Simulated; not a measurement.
# k/cubic_perovskite: the cell at several levels of theory, part 2 of 3

The system is k/cubic_perovskite built on the cubic perovskite A host prototype, a generated structure that needn't be the ground state.

Plane waves. The steps go on from the part before.

### Step 3. Relaxation with r2SCAN

Start: the result of step 2.

File input.yaml:

```yaml
crystal:
  lattice:
    - [3.9786144177, 0.0, 0.0]
    - [0.0, 3.9786144177, 0.0]
    - [0.0, 0.0, 7.9548002454]
  atoms:
    - { symbol: Ba, position: [0.0, 0.0, 0.0] }
    - { symbol: Ti, position: [0.5, 0.5, 0.2548348115] }
    - { symbol: O, position: [0.0, 0.5, 0.257835179] }
    - { symbol: O, position: [0.5, 0.0, 0.257835179] }
    - { symbol: O, position: [0.5, 0.5, 0.0] }
    - { symbol: Sr, position: [0.0, 0.0, 0.5] }
    - { symbol: Ti, position: [0.5, 0.5, 0.7451651885] }
    - { symbol: O, position: [0.0, 0.5, 0.742164821] }
    - { symbol: O, position: [0.5, 0.0, 0.742164821] }
    - { symbol: O, position: [0.5, 0.5, 0.5] }
kpoints:
  mp_grid: { grid: [6, 6, 4] }
hamiltonian:
  xc: r2scan
scf:
  occupations: { method: fermi_dirac, width: 0.02 }
relax:
  f_tol: 0.005
  cell: {}
```

Command:

```console
$ dft run input.yaml --threads 2 --pin off --max-ram 29491MiB --backend cpu --events-out ev --progress --plain --runs-dir out
```

Output:

```text
Engine: dft, x86_64-unknown-linux-gnu
Pseudopotentials: kind: paw
Pseudopotential: Ba, paw, valence charge 10, recommended cutoff 500 eV (meta_gga), Ba.paw
Pseudopotential: Ti, paw, valence charge 12, recommended cutoff 500 eV (meta_gga), Ti.paw
Pseudopotential: O, paw, valence charge 6, recommended cutoff 500 eV (meta_gga), O.paw
Pseudopotential: Sr, paw, valence charge 10, recommended cutoff 500 eV (meta_gga), Sr.paw
Functional definition: r2SCAN
  parameter k0 = 0.174
  parameter k1 = 0.065
  parameter a1 = 4.9479
  exchange = r2scan_x(k0 = k0, k1 = k1, a1 = a1)
  correlation = r2scan_c
Crystal: 10 atoms, lattice volume = 125.919 Å³
Basis set: ecut = 500 eV, 3197 PW (Γ), exchange–correlation on 120×120×240 points (64 copies of the dense FFT grid, shifted against one another)
Bands: 50, of which v1, the nominal top of the filled ones, is band 40 counted from 1 (39 counted from 0)
Symmetry: 16 space group operations
Space group: P4/mmm (ITA 123), of the structure as read, at distance tolerance 5.0e-5 Å
k-points: 30 of 144
Non-local potential: Ba, projectors of the file, l = 0: 3, l = 1: 2, l = 2: 2, l = 3: 2
Non-local potential: Ti, projectors of the file, l = 0: 3, l = 1: 2, l = 2: 3, l = 3: 1
Non-local potential: O, projectors of the file, l = 0: 2, l = 1: 2, l = 2: 1
Non-local potential: Sr, projectors of the file, l = 0: 3, l = 1: 2, l = 2: 2
PAW form: soft (Blöchl's): semilocal exchange-correlation on the pseudo side does not see the compensation charge
PAW frozen core: Ba, regenerated for the run's functional (the file was generated under x = pbe(κ = 0.804, μ = 0.2195149727645171), c = pbe(β = 0.06672455060314922))
PAW frozen core: Ti, regenerated for the run's functional (the file was generated under x = pbe(κ = 0.804, μ = 0.2195149727645171), c = pbe(β = 0.06672455060314922))
PAW frozen core: O, regenerated for the run's functional (the file was generated under x = pbe(κ = 0.804, μ = 0.2195149727645171), c = pbe(β = 0.06672455060314922))
PAW frozen core: Sr, regenerated for the run's functional (the file was generated under x = pbe(κ = 0.804, μ = 0.2195149727645171), c = pbe(β = 0.06672455060314922))
PAW one-centre angular grid: Ba, 302 points (default); XC on 160 Gauss nodes
PAW one-centre angular grid: Ti, 590 points (default); XC on 160 Gauss nodes
PAW one-centre angular grid: O, 302 points (default); XC on 160 Gauss nodes
PAW one-centre angular grid: Sr, 302 points (default); XC on 160 Gauss nodes
Initial density: superposition of atomic densities (neutral atoms: chi_scale 0, normalization atom), corrected by the library's trained network
Initial wavefunctions: pseudopotential atomic-orbital guess
Functional: x = r2scan, c = r2scan; τ floored in thin density (d = 2e-4 eV/Å³)
SCF iter   1: F=—  HF=-17958.294075 eV  |F-HF|=—  |Δ(HF+E_count)|=         —  Δρ=2.11e-2  dr2=7.04e-1  dr2_τ=4.75e-1  ethr=1.77e-3  ⟨swp⟩=8.0  Hψ=6843  notcnv=0  defer=7
preconditioner: auto → Resta (q_TF=auto, 2.530 Å⁻¹)  ε∞=5.0  [insulator: Δε(μ)=2.674 eV  Ē_g=12.982 eV  σ=0.020 eV  W_gap=1.00  n_scr=38 (ndim 8)  ℏωp=26.1 eV  f_vac=0.000  D(μ)=0.00/eV (n_scr^D=0)  ε∞_Penn≈5.0]
SCF iter   2: F=—  HF=-17958.490269 eV  |F-HF|=—  |Δ(HF+E_count)|=   1.96e-1  Δρ=1.04e-2  dr2=7.47e-2  dr2_τ=3.62e-2  ethr=8.81e-4  ⟨swp⟩=3.7  Hψ=3134  notcnv=0  defer=82
SCF iter   3: F=—  HF=-17958.481025 eV  |F-HF|=—  |Δ(HF+E_count)|=   9.24e-3  Δρ=3.56e-3  dr2=1.01e-2  dr2_τ=8.20e-4  ethr=9.34e-5  ⟨swp⟩=2.9  Hψ=2387  notcnv=0  defer=52
automatic band count: iteration 3 solves 49 bands in place of 50: the levels show a gap, and the empty bands left out lie too high to hold charge; the band table lists the bands solved (type scf.n_extra_bands for more)
SCF iter   4: F=—  HF=-17958.480067 eV  |F-HF|=—  |Δ(HF+E_count)|=   9.57e-4  Δρ=1.39e-3  dr2=1.59e-3  dr2_τ=2.68e-4  ethr=1.26e-5  ⟨swp⟩=2.0  Hψ=2566  notcnv=0  defer=52
SCF iter   5: F=—  HF=-17958.479863 eV  |F-HF|=—  |Δ(HF+E_count)|=   2.05e-4  Δρ=3.08e-4  dr2=9.23e-5  dr2_τ=9.05e-6  ethr=1.99e-6  ⟨swp⟩=2.1  Hψ=1960  notcnv=0  defer=52
SCF iter   6: F=—  HF=-17958.479870 eV  |F-HF|=—  |Δ(HF+E_count)|=   7.57e-6  Δρ=1.59e-4  dr2=2.81e-5  dr2_τ=4.20e-6  ethr=1.15e-7  ⟨swp⟩=2.0  Hψ=2361  notcnv=0  defer=52
SCF iter   7: F=—  HF=-17958.479868 eV  |F-HF|=—  |Δ(HF+E_count)|=   2.19e-6  Δρ=4.08e-5  dr2=2.17e-6  dr2_τ=1.60e-7  ethr=3.51e-8  ⟨swp⟩=2.0  Hψ=2268  notcnv=0  defer=52
SCF iter   8: F=—  HF=-17958.479868 eV  |F-HF|=—  |Δ(HF+E_count)|=   1.33e-7  Δρ=2.03e-5  dr2=5.86e-7  dr2_τ=3.33e-8  ethr=2.71e-9  ⟨swp⟩=2.0  Hψ=2242  notcnv=0  defer=52
SCF iter   9: F=-17958.479868 eV  HF=-17958.479868 eV  |F-HF|=4.16e-8  |Δ(HF+E_count)|=   7.58e-8  Δρ=6.10e-6  dr2=4.91e-8  dr2_τ=1.41e-9  ethr=1.25e-10  ⟨swp⟩=3.0  Hψ=5611  notcnv=0
SCF 1 converged in 9 iterations: F = -17958.479868 eV  dr2 = 4.91e-8
relax step   1: F+E_penalty+E_count = -17958.47986829 eV  Δ(F+E_penalty+E_count) = +0.000e0 eV  max|allowed force component| = 4.859e-2 eV/Å  Δτ_max = 0.0000 Å  P = -3.666 GPa  Ω = 125.919 Å³  (9 SCF iters, dr2 threshold 1.00e-7 eV, accepted)
Crystal: 10 atoms, lattice volume = 123.199 Å³
Basis set: ecut = 500 eV, 3093 PW (Γ), exchange–correlation on 120×120×240 points (64 copies of the dense FFT grid, shifted against one another)
Initial density: handed on by an earlier stage of this run
Initial wavefunctions: those handed on with the density
iter 1 solved again at ethr=6.86e-6 eV; its pass at ethr=3.10e-3 eV (dr2=5.49e-3 eV) is discarded
SCF iter   1: F=—  HF=-17958.484044 eV  |F-HF|=—  |Δ(HF+E_count)|=         —  Δρ=2.37e-3  dr2=5.73e-3  dr2_τ=2.87e-2  ethr=6.86e-6  ⟨swp⟩=2.2  Hψ=8161  notcnv=0
automatic band count: iteration 1 solves 49 bands in place of 50: the levels show a gap, and the empty bands left out lie too high to hold charge; the band table lists the bands solved (type scf.n_extra_bands for more)
preconditioner: auto → Resta (q_TF=auto, 2.539 Å⁻¹)  ε∞=5.5  [insulator: Δε(μ)=2.239 eV  Ē_g=12.457 eV  σ=0.020 eV  W_gap=1.00  n_scr=38 (ndim 8)  ℏωp=26.3 eV  f_vac=0.000  D(μ)=0.00/eV (n_scr^D=0)  ε∞_Penn≈5.5]
SCF iter   2: F=—  HF=-17958.511084 eV  |F-HF|=—  |Δ(HF+E_count)|=   2.70e-2  Δρ=8.57e-4  dr2=6.37e-4  dr2_τ=2.02e-4  ethr=6.86e-6  ⟨swp⟩=2.0  Hψ=2941  notcnv=0
SCF iter   3: F=—  HF=-17958.511153 eV  |F-HF|=—  |Δ(HF+E_count)|=   6.96e-5  Δρ=4.48e-4  dr2=1.88e-4  dr2_τ=1.57e-5  ethr=7.97e-7  ⟨swp⟩=2.0  Hψ=2236  notcnv=0
SCF iter   4: F=—  HF=-17958.511179 eV  |F-HF|=—  |Δ(HF+E_count)|=   2.60e-5  Δρ=1.51e-4  dr2=2.22e-5  dr2_τ=2.49e-6  ethr=2.34e-7  ⟨swp⟩=2.0  Hψ=2223  notcnv=0
SCF iter   5: F=—  HF=-17958.511181 eV  |F-HF|=—  |Δ(HF+E_count)|=   1.58e-6  Δρ=5.93e-5  dr2=3.86e-6  dr2_τ=4.80e-7  ethr=2.77e-8  ⟨swp⟩=2.0  Hψ=2124  notcnv=0
SCF iter   6: F=-17958.511180 eV  HF=-17958.511181 eV  |F-HF|=2.00e-7  |Δ(HF+E_count)|=   2.65e-7  Δρ=2.08e-5  dr2=4.53e-7  dr2_τ=5.51e-8  ethr=1.25e-9  ⟨swp⟩=5.0  Hψ=5258  notcnv=0
SCF 2 converged in 6 iterations: F = -17958.511180 eV  dr2 = 4.53e-7
relax step   2: F+E_penalty+E_count = -17958.51118043 eV  Δ(F+E_penalty+E_count) = -3.131e-2 eV  max|allowed force component| = 4.168e-2 eV/Å  Δτ_max = 0.0016 Å  P = +0.187 GPa  Ω = 123.199 Å³  energy of the carried Pulay correction = +1.117e-3 eV  (6 SCF iters, dr2 threshold 1.00e-6 eV, accepted)
Crystal: 10 atoms, lattice volume = 123.331 Å³
iter 1 solved again at ethr=2.69e-8 eV; its pass at ethr=3.10e-3 eV (dr2=2.15e-5 eV) is discarded
SCF iter   1: F=—  HF=-17958.511138 eV  |F-HF|=—  |Δ(HF+E_count)|=         —  Δρ=1.81e-4  dr2=2.03e-5  dr2_τ=6.52e-4  ethr=2.69e-8  ⟨swp⟩=2.0  Hψ=6778  notcnv=0
automatic band count: iteration 1 solves 49 bands in place of 50: the levels show a gap, and the empty bands left out lie too high to hold charge; the band table lists the bands solved (type scf.n_extra_bands for more)
preconditioner: auto → Resta (q_TF=auto, 2.538 Å⁻¹)  ε∞=5.5  [insulator: Δε(μ)=2.211 eV  Ē_g=12.425 eV  σ=0.020 eV  W_gap=1.00  n_scr=38 (ndim 8)  ℏωp=26.3 eV  f_vac=0.000  D(μ)=0.00/eV (n_scr^D=0)  ε∞_Penn≈5.5]
SCF iter   2: F=—  HF=-17958.511285 eV  |F-HF|=—  |Δ(HF+E_count)|=   1.47e-4  Δρ=8.60e-5  dr2=5.08e-6  dr2_τ=7.39e-7  ethr=2.54e-8  ⟨swp⟩=2.0  Hψ=2670  notcnv=0
SCF iter   3: F=—  HF=-17958.511286 eV  |F-HF|=—  |Δ(HF+E_count)|=   7.79e-7  Δρ=3.84e-5  dr2=1.34e-6  dr2_τ=1.57e-7  ethr=6.35e-9  ⟨swp⟩=2.9  Hψ=2611  notcnv=0
SCF iter   4: F=—  HF=-17958.511286 eV  |F-HF|=—  |Δ(HF+E_count)|=   2.86e-7  Δρ=1.41e-5  dr2=1.91e-7  dr2_τ=2.72e-8  ethr=1.67e-9  ⟨swp⟩=2.0  Hψ=2326  notcnv=0
SCF iter   5: F=-17958.511286 eV  HF=-17958.511286 eV  |F-HF|=5.44e-9  |Δ(HF+E_count)|=   3.56e-8  Δρ=3.94e-6  dr2=1.15e-8  dr2_τ=1.72e-9  ethr=1.36e-10  ⟨swp⟩=4.0  Hψ=4774  notcnv=0
SCF 3 converged in 5 iterations: F = -17958.511286 eV  dr2 = 1.15e-8
relax step   3: F+E_penalty+E_count = -17958.51128646 eV  Δ(F+E_penalty+E_count) = -1.060e-4 eV  max|allowed force component| = 3.189e-2 eV/Å  Δτ_max = 0.0016 Å  P = -0.010 GPa  Ω = 123.331 Å³  energy of the carried Pulay correction = +1.062e-3 eV  (5 SCF iters, dr2 threshold 1.09e-7 eV, accepted)
Crystal: 10 atoms, lattice volume = 123.344 Å³
iter 1 solved again at ethr=4.14e-9 eV; its pass at ethr=3.10e-3 eV (dr2=3.31e-6 eV) is discarded
SCF iter   1: F=—  HF=-17958.511277 eV  |F-HF|=—  |Δ(HF+E_count)|=         —  Δρ=7.90e-5  dr2=3.36e-6  dr2_τ=9.06e-5  ethr=4.14e-9  ⟨swp⟩=2.2  Hψ=6021  notcnv=0
automatic band count: iteration 1 solves 49 bands in place of 50: the levels show a gap, and the empty bands left out lie too high to hold charge; the band table lists the bands solved (type scf.n_extra_bands for more)
SCF iter   2: F=—  HF=-17958.511311 eV  |F-HF|=—  |Δ(HF+E_count)|=   3.32e-5  Δρ=4.47e-5  dr2=1.20e-6  dr2_τ=1.16e-7  ethr=4.14e-9  ⟨swp⟩=2.0  Hψ=2646  notcnv=0
SCF iter   3: F=—  HF=-17958.511311 eV  |F-HF|=—  |Δ(HF+E_count)|=   3.29e-7  Δρ=1.84e-5  dr2=4.43e-7  dr2_τ=4.86e-8  ethr=1.50e-9  ⟨swp⟩=2.0  Hψ=2564  notcnv=0
SCF iter   4: F=-17958.511311 eV  HF=-17958.511311 eV  |F-HF|=3.43e-9  |Δ(HF+E_count)|=   5.25e-8  Δρ=5.74e-6  dr2=2.72e-8  dr2_τ=5.06e-9  ethr=7.94e-11  ⟨swp⟩=3.2  Hψ=5976  notcnv=0
SCF 4 converged in 4 iterations: F = -17958.511311 eV  dr2 = 2.72e-8
relax step   4: F+E_penalty+E_count = -17958.51131083 eV  Δ(F+E_penalty+E_count) = -2.437e-5 eV  max|allowed force component| = 8.847e-3 eV/Å  Δτ_max = 0.0008 Å  P = -0.025 GPa  Ω = 123.344 Å³  energy of the carried Pulay correction = +1.057e-3 eV  (4 SCF iters, dr2 threshold 6.36e-8 eV, accepted)
Crystal: 10 atoms, lattice volume = 123.330 Å³
iter 1 solved again at ethr=2.09e-9 eV; its pass at ethr=3.10e-3 eV (dr2=1.67e-6 eV) is discarded
SCF iter   1: F=—  HF=-17958.511312 eV  |F-HF|=—  |Δ(HF+E_count)|=         —  Δρ=4.96e-5  dr2=1.63e-6  dr2_τ=3.90e-5  ethr=2.09e-9  ⟨swp⟩=2.3  Hψ=6146  notcnv=0
automatic band count: iteration 1 solves 49 bands in place of 50: the levels show a gap, and the empty bands left out lie too high to hold charge; the band table lists the bands solved (type scf.n_extra_bands for more)
preconditioner: auto → Resta (q_TF=auto, 2.538 Å⁻¹)  ε∞=5.5  [insulator: Δε(μ)=2.212 eV  Ē_g=12.426 eV  σ=0.020 eV  W_gap=1.00  n_scr=38 (ndim 8)  ℏωp=26.3 eV  f_vac=0.000  D(μ)=0.00/eV (n_scr^D=0)  ε∞_Penn≈5.5]
SCF iter   2: F=—  HF=-17958.511321 eV  |F-HF|=—  |Δ(HF+E_count)|=   9.09e-6  Δρ=2.64e-5  dr2=4.88e-7  dr2_τ=5.29e-8  ethr=2.03e-9  ⟨swp⟩=2.0  Hψ=2670  notcnv=0
SCF iter   3: F=—  HF=-17958.511321 eV  |F-HF|=—  |Δ(HF+E_count)|=   1.08e-7  Δρ=1.22e-5  dr2=1.90e-7  dr2_τ=2.40e-8  ethr=6.10e-10  ⟨swp⟩=2.0  Hψ=2335  notcnv=0
SCF iter   4: F=—  HF=-17958.511321 eV  |F-HF|=—  |Δ(HF+E_count)|=  7.89e-10  Δρ=3.99e-6  dr2=1.45e-8  dr2_τ=2.37e-9  ethr=2.38e-10  ⟨swp⟩=2.0  Hψ=2208  notcnv=0
SCF iter   5: F=-17958.511321 eV  HF=-17958.511321 eV  |F-HF|=3.42e-10  |Δ(HF+E_count)|=   5.70e-9  Δρ=1.61e-6  dr2=2.01e-9  dr2_τ=2.74e-10  ethr=6.12e-12  ⟨swp⟩=5.0  Hψ=5167  notcnv=0
SCF 5 converged in 5 iterations: F = -17958.511321 eV  dr2 = 2.01e-9
relax step   5: F+E_penalty+E_count = -17958.51132148 eV  Δ(F+E_penalty+E_count) = -1.064e-5 eV  max|allowed force component| = 5.023e-4 eV/Å  Δτ_max = 0.0004 Å  P = -0.002 GPa  Ω = 123.330 Å³  energy of the carried Pulay correction = +1.063e-3 eV  (5 SCF iters, dr2 threshold 4.89e-9 eV, accepted)
Initial wavefunctions: pseudopotential atomic-orbital guess (no wavefunctions were taken with the density)
iter 1 solved again at ethr=3.92e-7 eV; its pass at ethr=3.10e-3 eV (dr2=3.13e-4 eV) is discarded
SCF iter   1: F=—  HF=-17958.510160 eV  |F-HF|=—  |Δ(HF+E_count)|=         —  Δρ=5.90e-5  dr2=4.13e-7  dr2_τ=2.24e-6  ethr=3.92e-7  ⟨swp⟩=4.1  Hψ=10999  notcnv=0
eigensolver tolerance schedule: the retry pair's looser diagonalisation over-reported the residual by 757.65 of it (diagonalisation noise at 0.11 of the residual, at the tolerance the schedule requests for it); recorded, not acted on — ethr = c·dr2/N_el stays at c = 1.0e-1
preconditioner: auto → Resta (q_TF=auto, 2.538 Å⁻¹)  ε∞=5.3  [insulator: Δε(μ)=2.212 eV  Ē_g=12.720 eV  σ=0.020 eV  W_gap=1.00  n_scr=38 (ndim 8)  ℏωp=26.3 eV  f_vac=0.000  D(μ)=0.00/eV (n_scr^D=0)  ε∞_Penn≈5.3]
SCF iter   2: F=—  HF=-17958.510163 eV  |F-HF|=—  |Δ(HF+E_count)|=   2.59e-6  Δρ=3.09e-5  dr2=1.12e-7  dr2_τ=1.49e-7  ethr=5.16e-10  ⟨swp⟩=3.0  Hψ=3026  notcnv=0
SCF iter   3: F=—  HF=-17958.510163 eV  |F-HF|=—  |Δ(HF+E_count)|=   2.44e-7  Δρ=3.01e-6  dr2=8.31e-9  dr2_τ=1.38e-9  ethr=1.40e-10  ⟨swp⟩=2.0  Hψ=2400  notcnv=0
SCF iter   4: F=—  HF=-17958.510163 eV  |F-HF|=—  |Δ(HF+E_count)|=  4.22e-10  Δρ=1.06e-6  dr2=9.60e-10  dr2_τ=2.67e-10  ethr=1.04e-11  ⟨swp⟩=2.0  Hψ=2388  notcnv=0
SCF iter   5: F=-17958.510163 eV  HF=-17958.510163 eV  |F-HF|=0.00e0  |Δ(HF+E_count)|=  1.02e-10  Δρ=2.85e-7  dr2=7.63e-11  dr2_τ=9.99e-12  ethr=1.00e-12  ⟨swp⟩=3.4  Hψ=6597  notcnv=0
SCF 6 converged in 5 iterations: F = -17958.510163 eV  dr2 = 7.63e-11
relax step   6: F+E_penalty+E_count = -17958.51016328 eV  Δ(F+E_penalty+E_count) = +1.158e-3 eV  max|allowed force component| = 4.172e-4 eV/Å  Δτ_max = 0.0000 Å  P = +0.005 GPa  Ω = 123.330 Å³  stress off target by 5.04e-3 GPa  SCF on the basis re-selected at this cell (its energy is not comparable with the rows above)  (5 SCF iters)
basis re-selected at this cell: Δ(F+E_penalty+E_count) = +1.158e-3 eV, ΔP = +0.007 GPa vs the last step (what re-selecting the basis moved, of the pressure what is left beyond the Pulay correction that the steps carried, after the strain that the cell walked since its last selection, with what the two solves' SCF thresholds leave and, on support functions, any second-order correction that the steps lacked; it is no measure of the basis error at this ecutwfc). This SCF's stress stands 5.04e-3 GPa from its target on what of the cell is left free (relax.cell.stress_tol is 5.00e-2 GPa) and its largest allowed force component is 4.17e-4 eV/Å (relax.f_tol is 5.00e-3 eV/Å): within both
SCF converged after 5 iterations
Free energy (F): -17958.510163 eV
Harris-Foulkes:  -17958.510163 eV  (|F-HF|=0.00e0)
Internal energy: -17958.510163 eV  (E = F + TS)
E sigma→0 (E₀):  -17958.510163 eV
Fermi energy:    10.986080 eV
--- Per-component energies (eV) ---
  E_band       = -411.520029
  E_kinetic    = 2025.763455
  E_local      = -4485.291884  (includes V_loc(G=0)·N_el)
  E_nonlocal   = 543.752571
  E_hartree    = 1657.744575
  E_xc         = -957.142958
  E_vxc        = -1238.794897  (∫ρ·V_xc dr)
  E_paw        = -11034.198334  (= ΣΔE_a)
  E_vpaw       = -648.267007  (= ΣTr[D̂ρ^β])
  E_aug_tail   = 0.006644  (compensation charges beyond the density's cutoff)
  E_vtau       = 75.821825  (kinetic-family band-sum trace: ∫τ·v_τ [+ j·A + Jᵃ·Aᵃ] dr)
  E_ewald      = -5708.370052
  E_core_change = -0.774180  (= ΣΔE_core)
  E_smearing   = -0.000000  (= −TS)
  E_closure    = 0.000000  (closes the sum)
  Σ components = -17958.510163   (vs F -17958.510163, Δ=0.00e0)
--- Forces (eV/Å), atoms counted from 1 ---
  atom   1  Ba     0.00000000     0.00000000     0.00000000
  atom   2  Ti     0.00000000     0.00000000     0.00041716
  atom   3  O     -0.00000000     0.00000000    -0.00030349
  atom   4  O      0.00000000     0.00000000    -0.00030349
  atom   5  O     -0.00000000    -0.00000000     0.00000000
  atom   6  Sr     0.00000000     0.00000000     0.00000000
  atom   7  Ti     0.00000000     0.00000000    -0.00041716
  atom   8  O     -0.00000000     0.00000000     0.00030349
  atom   9  O      0.00000000     0.00000000     0.00030349
  atom  10  O      0.00000000     0.00000000     0.00000000
  max |Σ_I F_I| component: 1.36e-20 eV/Å
--- Stress (GPa, compression-positive) ---
        0.005036       0.000000       0.000000
        0.000000       0.005036       0.000000
        0.000000       0.000000       0.004845
  P = ⅓ Tr σ = 0.0050 GPa (0.050 kbar)
--- Relaxed structure (5 steps of the walk, 5 accepted, 1 SCFs on fresh bases) ---
  F+E_penalty+E_count = -17958.51016328 eV   max|allowed force component| = 4.172e-4 eV/Å   (the final SCF, on the basis selected at the relaxed cell)
  cell:  # Å, volume = 123.3298 Å³
    - [3.9513020015737537, 0.0, 0.0]
    - [0.0, 3.9513020015737537, 0.0]
    - [0.0, 0.0, 7.899283911396371]
  atoms:
    - { symbol: Ba, position: [1.0563633618860816e-35, -5.926791139294848e-37, -5.7925517812065335e-21] }
    - { symbol: Ti, position: [0.5, 0.5, 0.2550472811668769] }
    - { symbol: O, position: [-7.352648269815134e-36, 0.5, 0.2583050549710883] }
    - { symbol: O, position: [0.5, 8.904959368810904e-37, 0.2583050549710883] }
    - { symbol: O, position: [0.5, 0.5, -5.7925517812065335e-21] }
    - { symbol: Sr, position: [2.3055394803775383e-35, 2.4327616271661903e-36, 0.5] }
    - { symbol: Ti, position: [0.5, 0.5, 0.744952718833123] }
    - { symbol: O, position: [4.737296566672661e-36, 0.5, 0.7416949450289118] }
    - { symbol: O, position: [0.5, 9.023140647759955e-37, 0.7416949450289118] }
    - { symbol: O, position: [0.5, 0.5, 0.5] }
```

Wall time 41 s (2 threads of AMD EPYC 7R13 (Zen 3), shared host); peak memory 0.92 GiB.

Step by step:

```csv
step,energy change (meV/atom),largest force (eV/Å),pressure (GPa),volume (Å³/atom)
1,0.0,0.0486,-3.67,12.592
2,-3.1,0.0417,0.19,12.320
3,-3.1,0.0319,-0.01,12.333
4,-3.1,0.0088,-0.02,12.334
5,-3.1,0.0005,0.00,12.333
6,-3.0,0.0004,0.00,12.333
```

Step 6 solves the same cell on a plane-wave basis chosen anew, so the energy can jump there without a move.

The table lists every geometry solved, with passes on a fresh basis, whose energies don't compare exactly with the rows above.

```
                       before   after   change
                a (Å)   3.979   3.951  -0.69 %
                c (Å)   7.955   7.899  -0.70 %
     volume (Å³/atom)  12.592  12.333  -2.06 %
shortest distance (Å)   1.950   1.935  -0.78 %
          space group  P4/mmm  P4/mmm     same
```

[end of part 2 of 3]
